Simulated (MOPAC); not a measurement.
**C3H9NSi (SMILES [H]/N=C(/[SiH3])CC) at PM7**

What is the vertical ionisation energy of C3H9NSi at PM7? 

Program for the calculation: MOPAC 23.2.5.

9 further runs of the same task are left out: 1 that didn't finish, 8 set aside as unsound or not needed.

## Step 1: The molecule

C3H9NSi has 14 atoms, charge 0, and is taken as a singlet. SMILES: `[H]/N=C(/[SiH3])CC`. The shape was relaxed beforehand at PM7. This is one conformer, not always the lowest.

Bond lengths: C1–C2 1.530 Å, C2–C3 1.519 Å, C3–N4 1.280 Å, C3–Si5 1.846 Å, C1–H6 1.097 Å, C1–H7 1.097 Å, C1–H8 1.097 Å, C2–H9 1.112 Å, C2–H10 1.109 Å, N4–H11 1.010 Å, Si5–H12 1.455 Å, Si5–H13 1.455 Å, Si5–H14 1.455 Å. Some angles: C1–C2–C3 110.2°, C2–C3–N4 124.4°, C2–C3–Si5 123.8°, N4–C3–Si5 111.8°, C1–C2–H9 109.6°, C1–C2–H10 109.8°, C3–C2–H9 109.7°, C3–C2–H10 113.1°, C2–C1–H6 112.0°, C2–C1–H7 111.7°.

## Step 2: The harmonic vibrations at PM7

Input file mol.mop:

```
pm7 force thermo(298,398,100) threads=1 aux(precision=6)
C3H9NSi, PM7

C     -0.941170 +1    -0.034233 +1     1.589512 +1
C      0.442773 +1    -0.159874 +1     0.949201 +1
C      0.309128 +1    -0.439454 +1    -0.537679 +1
N      0.070763 +1    -1.593698 +1    -1.038205 +1
Si     0.468786 +1     0.853718 +1    -1.844866 +1
H     -1.484375 +1     0.846331 +1     1.225650 +1
H     -1.566185 +1    -0.911094 +1     1.381708 +1
H     -0.862933 +1     0.062641 +1     2.679372 +1
H      1.006290 +1    -0.985389 +1     1.436181 +1
H      1.042325 +1     0.746614 +1     1.170146 +1
H     -0.043841 +1    -2.409297 +1    -0.452842 +1
H      1.812942 +1     1.407221 +1    -1.793323 +1
H     -0.499373 +1     1.908949 +1    -1.590135 +1
H      0.228698 +1     0.293721 +1    -3.165711 +1
```

Run with:

```bash
$ mopac mol.mop
```

mol.out:

```text
MOPAC v23.2.5
PM7 CALCULATION RESULTS
[...]
           Empirical Formula: C3 H9 N Si  =    14 atoms
      MOLECULAR POINT GROUP   :   C1
[...]
 DIPOLE           X         Y         Z       TOTAL
 POINT-CHG.    -0.296    -1.143     1.649     2.028
 HYBRID        -0.686    -1.186    -1.326     1.907
 SUM           -0.982    -2.330     0.323     2.549
          GRADIENT NORM =   0.10450
[...]
          ZERO POINT ENERGY      66.240 KCAL/MOL
[...]
 FREQUENCY            39.57         C  1 -- C  2         +22.1% (999.0%)      0.0%
[...]
 FREQUENCY            64.43         Si 5 -- H 13         +29.1% (568.8%)      0.1%
[...]
 FREQUENCY          2680.01         C  1 -- H  7         +39.9% ( 65.0%)     97.7%
[...]
 FREQUENCY          2738.66         C  2 -- H 10         +50.2% ( 69.7%)     97.1%
[...]
 FREQUENCY          2776.37         N  4 -- H 11         +97.6% ( 99.5%)     98.9%
[...]
 FREQUENCY          2780.78         C  1 -- H  6         +33.1% ( 55.3%)     95.7%
[...]
   TEMP. (K)   PARTITION FUNCTION   H.O.F.    ENTHALPY  HEAT CAPACITY ENTROPY
                                   KCAL/MOL   CAL/MOLE    CAL/K/MOL  CAL/K/MOL
 298.00  VIB.     0.1648D+03                  3037.8150    20.1428    20.3383
         ROT.     0.1574D+06                   888.2803     2.9808    26.7613
         INT.     0.2595D+08                  3926.0953    23.1236    47.0996
         TRA.     0.7872D+27                  1480.4672     4.9680    39.3074
         TOT.                        3.681    5406.5625    28.0916    86.4070
 298.00  VIB.     0.1648D+03                  3037.8150    20.1428    20.3383
         ROT.     0.1574D+06                   888.2803     2.9808    26.7613
[...]
           FORCE CONSTANT IN CARTESIAN COORDINATES (Millidynes/A)
    ATOM   CHEMICAL       X               Y               Z
   NUMBER   SYMBOL  FORCE CONSTANT  FORCE CONSTANT  FORCE CONSTANT
      1       C        6.854915        6.377442        6.321714
      2       C        6.748175        6.779050        6.464571
      3       C        2.919423        8.464758       11.499699
      4       N        1.605210        6.056504       11.840934
      5      Si        4.729459        4.785031        4.400867
      6       H        1.305898        1.057233        3.078616
      7       H        1.299010        1.597498        2.542618
      8       H        1.259117        3.568528        0.592963
      9       H        1.180165        1.619637        2.787243
     10       H        1.201380        1.803386        2.592716
[...]
 * JOB ENDED NORMALLY *
[...]
```

Wall time 0.57 s (1 thread of Arm Neoverse N1, shared host).

## Step 3: The doublet cation: the energy at PM7

Input file c3h9nsi.mop:

```
PM7 DOUBLET 1SCF DISP CHARGE=1 AUX(PRECISION=9) THREADS=1
energy of C3H9NSi

C     -0.941170 1    -0.034233 1     1.589512 1
C      0.442773 1    -0.159874 1     0.949201 1
C      0.309128 1    -0.439454 1    -0.537679 1
N      0.070763 1    -1.593698 1    -1.038205 1
Si     0.468786 1     0.853718 1    -1.844866 1
H     -1.484375 1     0.846331 1     1.225650 1
H     -1.566185 1    -0.911094 1     1.381708 1
H     -0.862933 1     0.062641 1     2.679372 1
H      1.006290 1    -0.985389 1     1.436181 1
H      1.042325 1     0.746614 1     1.170146 1
H     -0.043841 1    -2.409297 1    -0.452842 1
H      1.812942 1     1.407221 1    -1.793323 1
H     -0.499373 1     1.908949 1    -1.590135 1
H      0.228698 1     0.293721 1    -3.165711 1
```

Run with:

```bash
$ mopac c3h9nsi.mop
```

c3h9nsi.out, shortened:

```text
MOPAC v23.2.5
PM7 CALCULATION RESULTS
[...]
           Empirical Formula: C3 H9 N Si  =    14 atoms
      MOLECULAR POINT GROUP   :   C1
[...]
     SCF FIELD WAS ACHIEVED
[...]
                              SUM =        216.84493 KCAL/MOL = FINAL HEAT OF FORMATION
          TOTAL ENERGY            =       -768.10658 EV
          ELECTRONIC ENERGY       =      -2990.57178 EV
          CORE-CORE REPULSION     =       2222.46520 EV
          COSMO AREA              =        142.04 SQUARE ANGSTROMS
          COSMO VOLUME            =        137.07 CUBIC ANGSTROMS
          IONIZATION POTENTIAL    =         16.795743 EV
          ALPHA SOMO LUMO (EV)    =        -16.796 -6.083
          BETA  SOMO LUMO (EV)    =        -16.908 -8.672
          NO. OF ALPHA ELECTRONS  =         15
          NO. OF BETA  ELECTRONS  =         14
          MOLECULAR WEIGHT        =         87.1963         POINT GROUP:  C1
[...]
                             CARTESIAN COORDINATES
   1    C       -0.941170000    -0.034233000     1.589512000
[...]
              NET ATOMIC CHARGES AND DIPOLE CONTRIBUTIONS
  ATOM NO.   TYPE          CHARGE      No. of ELECS.   s-Pop       p-Pop       d-Pop
    1          C          -0.435245        4.4352     1.05439     3.38086
    2          C          -0.228434        4.2284     1.07007     3.15837
    3          C           0.055567        3.9444     1.18403     2.76040
    4          N          -0.075801        5.0758     1.60695     3.46885
    5         Si           0.132454        3.8675     0.92024     2.81909     0.12821
    6          H           0.178594        0.8214     0.82141
    7          H           0.162747        0.8373     0.83725
    8          H           0.201510        0.7985     0.79849
    9          H           0.187765        0.8122     0.81224
   10          H           0.207937        0.7921     0.79206
   11          H           0.355482        0.6445     0.64452
   12          H           0.087003        0.9130     0.91300
[...]
 DIPOLE           X         Y         Z       TOTAL
 POINT-CHG.     0.390    -1.164     0.698     1.413
 HYBRID        -0.123    -1.327     0.475     1.415
 SUM            0.267    -2.491     1.174     2.767
[...]
                    (S**2)  =    0.789590
[...]
 * JOB ENDED NORMALLY *
[...]
```

Wall time 0.06 s (1 thread of Arm Neoverse N1, shared host).

## Step 4: What came out

Level: PM7.

| quantity | value |
| --- | --- |
| run 2, PM7: heat of formation | 3.7 kcal/mol |
| run 2, PM7: lowest harmonic wavenumber | 40 cm⁻¹ |
| run 2, PM7: highest harmonic wavenumber | 2781 cm⁻¹ |
| run 2, PM7: zero-point energy | 277.1 kJ/mol |
| doublet cation: total energy | -28.22740 Eh |
| doublet cation: HOMO energy (over α and β) | -16.80 eV |
| doublet cation: LUMO energy (over α and β) | -8.67 eV |
| doublet cation: dispersion energy | -2.62 kJ/mol |
| doublet cation: heat of formation | 216.8 kcal/mol |
| doublet cation: ⟨S²⟩ | 0.790 |
| vertical ionisation energy (to the doublet cation) | 9.244 eV |

In words: Removing an electron at fixed nuclei costs 9.24 eV (213 kcal/mol). All 36 modes (run 2, PM7) are real, so the shape is a minimum at this level.
